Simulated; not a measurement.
# H₂ + HCl + GeH radical: a complex and its separated parts

Aim: how far the complex at one end of a reaction step lies below its separated, relaxed parts, level by level.

Computed with an electronic-structure code, Gaussian basis. Level: PBE0-D4/def2-TZVP structures, single points in def2-TZVPP, no counterpoise correction.

Levels: SPW92, PBE-D4, BLYP-D4, r2SCAN-D4, B97M-V, PBE0-D4, B3LYP-D4, r2SCAN0-D4, BHLYP-D4, CAM-B3LYP-D4, wB97X-V, wB97M-V, B2PLYP, PBE-QIDH, RPA on PBE, Hartree-Fock, MP2, CCSD, CCSD(T).

Correlated methods freeze the cores. Filled d shells of the heavier atoms are correlated. Orbitals are unrestricted. B3LYP uses VWN-RPA correlation. B2PLYP carries no dispersion term here.

96 further runs of the same task are left out: 2 that didn't finish, 94 set aside as unsound or not needed.

**1. The starting structure**

The complex: 6 atoms, charge 0, spin multiplicity 2.

Atoms are counted from 1 here; the program's logs count them from 0.

Bond lengths: H1–H4 0.778 Å, Cl2–H5 1.310 Å, Ge3–H6 1.595 Å.

Coordinates:

```xyz
6

H     0.45125    0.02490    1.41629
Cl   -2.45025   -0.00683   -1.20422
Ge    1.22717    0.28146   -0.49187
H     0.41364    0.79483    1.30745
H    -1.14423    0.07156   -1.14776
H     1.50242   -1.16602    0.11992
```

Its parts: H₂ holds atoms 1, 4; HCl holds atoms 2, 5; GeH radical holds atoms 3, 6. Each part counts its atoms afresh in its own runs.

**2. Relaxing H₂ alone**

File relax-a/in.yaml:

```yaml
crystal:
  periodic: [false, false, false]
  atoms:
    - {symbol: H, position_ang: [0.451252, 0.024900, 1.416289]}
    - {symbol: H, position_ang: [0.413637, 0.794825, 1.307448]}
basis:
  gaussian: {orbitals: def2-TZVP}
hamiltonian: {xc: pbe0, dispersion: d4}
relax: {f_tol: 0.005, max_steps: 200}
```

Launch:

```bash
> dft run in.yaml --threads 4 --pin off --events-out ev --progress --plain --max-ram 9574MiB
```

After this run come: Relaxing HCl alone; Relaxing GeH radical alone; SPW92/def2-TZVPP; PBE-D4/def2-TZVPP; BLYP-D4/def2-TZVPP; r2SCAN-D4/def2-TZVPP; B97M-V/def2-TZVPP; PBE0-D4/def2-TZVPP; B3LYP-D4/def2-TZVPP; r2SCAN0-D4/def2-TZVPP; BHLYP-D4/def2-TZVPP; CAM-B3LYP-D4/def2-TZVPP; wB97X-V/def2-TZVPP; wB97M-V/def2-TZVPP; B2PLYP/def2-TZVPP; PBE-QIDH/def2-TZVPP; RPA on PBE/def2-TZVPP; CCSD(T)/def2-TZVPP; CCSD(T)/def2-QZVPP; Vibrations of H₂; Vibrations of HCl; Vibrations of GeH radical.

**Question.** What will these runs give? Wanted: complex less parts, CCSD(T)/def2-TZVPP; with zero-point energy; largest T1 diagnostic.

As calculated:

```
                              quantity         value
complex less parts, CCSD(T)/def2-TZVPP  -21.7 kJ/mol
                with zero-point energy   -7.5 kJ/mol
                 largest T1 diagnostic         0.014
```

In words: At CCSD(T) the complex lies 21.7 kJ/mol below its parts. Among the functionals B2PLYP lands nearest to CCSD(T) (-2.4 kJ/mol) and SPW92 farthest (-69.3 kJ/mol). By rung, the mean size of the error is: LDA 69.3, GGA 25.0, meta-GGA 17.1, hybrid 15.1, range-separated hybrid 8.3, double hybrid 6.5 kJ/mol. PBE-D4 gives a relative energy 32.5 kJ/mol too low, outside chemical accuracy (1 kcal/mol, 4.2 kJ/mol). No counterpoise was applied, and triple zeta lacks some correlation, so the CCSD(T) reference has a basis error of its own, and close matches with it are partly luck.

Run times: 179 of the runs behind this (inputs of 2 to 6 atoms) took 0.1 to 76 s of wall time each (median 1.2 s), on 4 threads of Arm Neoverse N1. For example: BLYP-D4/def2-TZVPP (8 runs, 2 to 6 atoms), 0.15 to 2.2 s each; BHLYP-D4/def2-TZVPP (8 runs, 2 to 6 atoms), 0.15 to 3.6 s each; CCSD(T)/def2-QZVPP (4 runs, 2 atoms), 0.25 to 7.5 s each; r2SCAN-D4/def2-TZVPP (8 runs, 2 to 6 atoms), 0.5 to 5.5 s each; B97M-V/def2-TZVPP (8 runs, 2 to 6 atoms), 0.25 to 11 s each; PBE0-D4/def2-TZVP (2 runs, 6 atoms), 59 to 76 s each. Each time covers all that its run computed. The hosts were shared, so the times are rough. The program was a development build.
